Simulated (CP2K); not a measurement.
# C7H14 (SMILES C1CCCCCC1): AM1

What is the vertical ionisation energy of C7H14 at AM1? 

The calculation is run with CP2K 2026.2.

1 further run of the same task is left out (it didn't finish).

## (1) The molecule

C7H14 has 21 atoms, charge 0, and is taken as a singlet. As SMILES, `C1CCCCCC1`. The shape is that of a GFN2-xTB optimisation. This is one conformer, not always the lowest.

Some bond lengths: C1–C2 1.529 Å, C2–C3 1.527 Å, C3–C4 1.528 Å, C4–C5 1.530 Å, C5–C6 1.530 Å, C1–C7 1.530 Å, C6–C7 1.532 Å, C1–H8 1.090 Å, C1–H9 1.092 Å, C2–H10 1.093 Å, C2–H11 1.093 Å, C3–H12 1.093 Å, C3–H13 1.094 Å, C4–H14 1.090 Å, C4–H15 1.094 Å, C5–H16 1.093 Å. Some angles: C1–C2–C3 114.6°, C2–C1–C7 112.7°, C2–C3–C4 114.5°, C3–C4–C5 112.8°, C4–C5–C6 114.9°, C5–C6–C7 115.5°, C1–C7–C6 115.0°, C1–C2–H10 108.9°, C1–C2–H11 108.7°, C3–C2–H10 108.1°.

## (2) Energy and forces at AM1

Input file molecule.pdb:

```
HETATM    1 C    MOL A   1       1.305   0.729   0.483  1.00  0.00           C
HETATM    2 C    MOL A   1       1.590  -0.589  -0.237  1.00  0.00           C
HETATM    3 C    MOL A   1       0.489  -1.638  -0.101  1.00  0.00           C
HETATM    4 C    MOL A   1      -0.894  -1.168  -0.548  1.00  0.00           C
HETATM    5 C    MOL A   1      -1.534  -0.189   0.438  1.00  0.00           C
HETATM    6 C    MOL A   1      -1.200   1.284   0.193  1.00  0.00           C
HETATM    7 C    MOL A   1       0.245   1.572  -0.228  1.00  0.00           C
HETATM    8 H    MOL A   1       1.004   0.536   1.513  1.00  0.00           H
HETATM    9 H    MOL A   1       2.236   1.299   0.516  1.00  0.00           H
HETATM   10 H    MOL A   1       2.515  -1.015   0.159  1.00  0.00           H
HETATM   11 H    MOL A   1       1.757  -0.380  -1.297  1.00  0.00           H
HETATM   12 H    MOL A   1       0.776  -2.510  -0.694  1.00  0.00           H
HETATM   13 H    MOL A   1       0.428  -1.961   0.942  1.00  0.00           H
HETATM   14 H    MOL A   1      -0.835  -0.719  -1.540  1.00  0.00           H
HETATM   15 H    MOL A   1      -1.536  -2.050  -0.628  1.00  0.00           H
HETATM   16 H    MOL A   1      -2.621  -0.293   0.396  1.00  0.00           H
HETATM   17 H    MOL A   1      -1.230  -0.471   1.449  1.00  0.00           H
HETATM   18 H    MOL A   1      -1.860   1.677  -0.584  1.00  0.00           H
HETATM   19 H    MOL A   1      -1.422   1.835   1.111  1.00  0.00           H
HETATM   20 H    MOL A   1       0.349   1.421  -1.304  1.00  0.00           H
HETATM   21 H    MOL A   1       0.439   2.631  -0.038  1.00  0.00           H
END
```

Input file molecule.inp:

```
&GLOBAL
 PROJECT molecule
 RUN_TYPE ENERGY_FORCE
 PRINT_LEVEL MEDIUM
&END GLOBAL
&FORCE_EVAL
 METHOD QUICKSTEP
 &DFT
  &QS
   METHOD AM1
   EPS_DEFAULT 1.0E-10
   &SE
    &COULOMB
     CUTOFF [angstrom] 50
     RC_RANGE [angstrom] 0
    &END COULOMB
    &EXCHANGE
     CUTOFF [angstrom] 50
     RC_RANGE [angstrom] 0
    &END EXCHANGE
   &END SE
  &END QS
  &POISSON
   PERIODIC NONE
   POISSON_SOLVER ANALYTIC
  &END POISSON
  &SCF
   SCF_GUESS ATOMIC
   EPS_SCF 1.0E-06
   MAX_SCF 40
   &OT
    MINIMIZER DIIS
    PRECONDITIONER FULL_ALL
   &END OT
   &OUTER_SCF
    EPS_SCF 1.0E-06
    MAX_SCF 5
   &END OUTER_SCF
  &END SCF
  &PRINT
   &MOMENTS
    PERIODIC F
    REFERENCE COM
    MAX_MOMENT 1
   &END MOMENTS
   &MO_CUBES
    NLUMO 3
    NHOMO -1
    WRITE_CUBE F
   &END MO_CUBES
   &HIRSHFELD OFF
   &END HIRSHFELD
  &END PRINT
 &END DFT
 &SUBSYS
  &CELL
   ABC 13.1 13.1 11.1
   PERIODIC NONE
  &END CELL
  &TOPOLOGY
   COORD_FILE_NAME molecule.pdb
   COORD_FILE_FORMAT PDB
   CONN_FILE_FORMAT OFF
   &CENTER_COORDINATES
   &END CENTER_COORDINATES
  &END TOPOLOGY
 &END SUBSYS
 &PRINT
  &FORCES ON
  &END FORCES
 &END PRINT
&END FORCE_EVAL
```

On the command line:

```console
OMP_NUM_THREADS=1 cp2k.psmp -i molecule.inp -o molecule.out
```

The log of the run:

```text
CP2K| version string:                                       CP2K version 2026.2
[...]
 GLOBAL| Method name                                                        CP2K
[...]
 GLOBAL| Run type                                                   ENERGY_FORCE
[...]
                             - Atoms:                                         21
[...]
                             - Spherical basis functions:                     42
[...]
 Number of electrons:                                                         42
[...]
     1 OT DIIS     0.15E+00    0.0     0.32928900       -29.8245572840 -2.98E+01
[...]
     7 OT DIIS     0.15E+00    0.0     0.00000074       -40.0671930591 -2.65E-09
  *** SCF run converged in     7 steps ***
  Core-core repulsion energy [eV]:                           4443.33556763997240
  Core Hamiltonian energy [eV]:                             -1640.69719497245183
  Two-electron integral energy [eV]:                        -7785.84428610924260
  Electronic energy [eV]:                                   -5533.61933802707335
  Total energy [eV]:                                        -1090.28377038710096
  Atomic reference energy [eV]:                              1088.76496362538205
  Heat of formation [kcal/mol]:                               -35.02451875101440
[...]
 SE_DIPOLE| Moment [Debye]         -0.00713859       0.00797738       0.00078722
 SE_DIPOLE| Derivative [a.u.]       0.00000000       0.00000000       0.00000000
 *** WARNING in qs_scf_post_se.F:140 :: Printing of MO cube files not ***
 *** implemented for Semi-Empirical method.                           ***
 ENERGY| Total FORCE_EVAL ( QS ) energy [hartree]            -40.067193059248041
 FORCES| Atomic forces [hartree/bohr]
 FORCES|   Atom     x               y               z               |f|
 FORCES|      1 -1.77289559E-02 -9.66370893E-03 -2.20301224E-02   2.98835981E-02
 FORCES|      2 -2.66056454E-02  6.26383325E-03  1.07910237E-02   2.93860880E-02
 FORCES|      3 -5.26516591E-03  2.82564949E-02 -5.01051486E-03   2.91763044E-02
 FORCES|      4  1.29012484E-02  1.24955658E-02  2.18756121E-02   2.83041301E-02
 FORCES|      5  2.06884345E-02  8.38769610E-03 -2.06997048E-02   3.04440889E-02
 FORCES|      6  2.39719735E-02 -2.40457390E-02 -3.39677052E-03   3.41231758E-02
 FORCES|      7 -8.24642840E-03 -2.27963213E-02  1.94986927E-02   3.11106872E-02
 FORCES|      8 -7.21636837E-03 -4.49687697E-03  1.86245522E-02   2.04736860E-02
 FORCES|      9  1.77632451E-02  1.13832409E-02 -9.57371019E-05   2.10978723E-02
 FORCES|     10  1.68687978E-02 -7.64429339E-03  8.72200394E-03   2.04710751E-02
 FORCES|     11  2.13205858E-03  3.66389188E-03 -1.95521015E-02   2.00063603E-02
 FORCES|     12  4.81144486E-03 -1.54903498E-02 -1.21946227E-02   2.02930964E-02
 FORCES|     13 -7.31021560E-04 -5.01263425E-03  1.91767216E-02   1.98345039E-02
[...]
```

Run time: 0.7 s. Hardware: 1 thread of Arm Neoverse V1, shared host.

## (3) The doublet cation at the same level

molecule.pdb is that of step 2.

Input file run.inp:

```
&GLOBAL
  PROJECT_NAME run
  RUN_TYPE ENERGY_FORCE
  PRINT_LEVEL MEDIUM
&END GLOBAL

&FORCE_EVAL
  METHOD QS
  &DFT
    CHARGE 1
    MULTIPLICITY 2
    UNRESTRICTED_KOHN_SHAM T
    &QS
      METHOD AM1
      EPS_DEFAULT 1.0E-10
      &SE
        &COULOMB
          CUTOFF [angstrom] 50
          RC_RANGE [angstrom] 0
        &END COULOMB
        &EXCHANGE
          CUTOFF [angstrom] 50
          RC_RANGE [angstrom] 0
        &END EXCHANGE
      &END SE
    &END QS
    &POISSON
      PERIODIC NONE
      POISSON_SOLVER ANALYTIC
    &END POISSON
    &SCF
      SCF_GUESS ATOMIC
      EPS_SCF 1.0E-06
      MAX_SCF 150
      ADDED_MOS 2
      &DIAGONALIZATION
        ALGORITHM STANDARD
      &END DIAGONALIZATION
      &MIXING
        METHOD DIRECT_P_MIXING
        ALPHA 0.4
      &END MIXING
    &END SCF
    &PRINT
      &MOMENTS
        PERIODIC F
        REFERENCE COM
        MAX_MOMENT 1
      &END MOMENTS
      &MO ON
        ENERGIES T
        OCCUPATION_NUMBERS T
        NDIGITS 6
        &EACH
          QS_SCF 0
        &END EACH
        ADD_LAST NUMERIC
      &END MO
      &HIRSHFELD OFF
      &END HIRSHFELD
    &END PRINT
  &END DFT
  &SUBSYS
    &CELL
      ABC 13.1 13.1 11.1
      PERIODIC NONE
    &END CELL
    &TOPOLOGY
      COORD_FILE_NAME molecule.pdb
      COORD_FILE_FORMAT PDB
      CONN_FILE_FORMAT OFF
      &CENTER_COORDINATES
      &END CENTER_COORDINATES
    &END TOPOLOGY
  &END SUBSYS
  &PRINT
    &FORCES ON
    &END FORCES
  &END PRINT
&END FORCE_EVAL
```

On the command line:

```console
OMP_NUM_THREADS=1 cp2k.psmp -i run.inp > run.out 2>&1
```

The log of the run:

```text
CP2K| version string:                                       CP2K version 2026.2
[...]
 GLOBAL| Method name                                                        CP2K
[...]
 GLOBAL| Run type                                                   ENERGY_FORCE
[...]
                             - Atoms:                                         21
[...]
                             - Spherical basis functions:                     42
[...]
 Number of electrons:                                                         21
[...]
     1 P_Mix/Diag. 0.40E+00    0.0     0.40959276       -26.2137175864 -2.62E+01
[...]
    47 DIIS/Diag.  0.18E-06    0.0     0.00000025       -39.6722600978 -6.45E-12
  *** SCF run converged in    47 steps ***
  Core-core repulsion energy [eV]:                           4443.33556763997240
  Core Hamiltonian energy [eV]:                             -1631.00410088658055
  Two-electron integral energy [eV]:                        -7783.73712946189062
  Electronic energy [eV]:                                   -5522.87266561752585
  Total energy [eV]:                                        -1079.53709797755391
  Atomic reference energy [eV]:                              1088.76496362538205
  Heat of formation [kcal/mol]:                               212.79965401815616
[...]
 SE_DIPOLE| Moment [Debye]          2.86055777      -2.97071667      -0.47028653
 SE_DIPOLE| Derivative [a.u.]       0.00000000       0.00000000       0.00000000
 ENERGY| Total FORCE_EVAL ( QS ) energy [hartree]            -39.672260097772451
 FORCES| Atomic forces [hartree/bohr]
 FORCES|   Atom     x               y               z               |f|
 FORCES|      1 -2.04901992E-02 -1.11082740E-02 -3.04558191E-02   3.83509965E-02
 FORCES|      2 -2.70694933E-02  5.22856014E-04  8.99864419E-03   2.85307981E-02
 FORCES|      3  9.97118080E-04  2.76127260E-02 -4.42191707E-03   2.79823200E-02
 FORCES|      4  1.65377117E-02  1.39996449E-02  3.04183302E-02   3.73464962E-02
 FORCES|      5  2.65615104E-02  3.60981386E-02 -5.05043766E-02   6.75224518E-02
 FORCES|      6  6.33260131E-02 -6.66955359E-02 -1.04725997E-02   9.25643224E-02
 FORCES|      7 -3.07642064E-02 -3.24832955E-02  5.14871471E-02   6.82094363E-02
 FORCES|      8 -1.07177964E-02 -5.96539054E-03  2.02865795E-02   2.37065888E-02
 FORCES|      9  1.89190256E-02  1.36249275E-02 -2.48416900E-03   2.34465194E-02
 FORCES|     10  1.76261143E-02 -7.76675634E-03  9.52946381E-03   2.14898369E-02
 FORCES|     11  3.01196676E-03  3.90972297E-03 -2.00490616E-02   2.06475846E-02
 FORCES|     12  4.75038178E-03 -1.61561180E-02 -1.30572282E-02   2.13090939E-02
 FORCES|     13 -1.02032658E-03 -5.97752888E-03  1.95610511E-02   2.04794199E-02
[...]
```

It took 0.44 s on 1 thread of Arm Neoverse V1, shared host.

## (4) Results

At AM1:

| quantity | value |
| --- | --- |
| singlet C7H14: total energy | -40.06719 Eh |
| singlet C7H14: dipole moment | 0.01 D |
| singlet C7H14: heat of formation at this unrelaxed shape | -35.0 kcal/mol |
| singlet C7H14: largest force on an atom | 1.755 eV/Å |
| doublet cation: total energy | -39.67226 Eh |
| doublet cation: HOMO energy (highest over α and β) | -15.52 eV |
| doublet cation: LUMO energy (lowest over α and β) | -10.42 eV |
| doublet cation: heat of formation at this unrelaxed shape | 212.8 kcal/mol |
| doublet cation: largest force on an atom | 4.760 eV/Å |
| vertical ionisation energy (to the doublet cation) | 10.747 eV |

**Reading.** The vertical ionisation energy comes to 10.75 eV (1037 kJ/mol). The largest force (singlet C7H14) is 1.75 eV/Å: the shape isn't a stationary point for this species at this level.
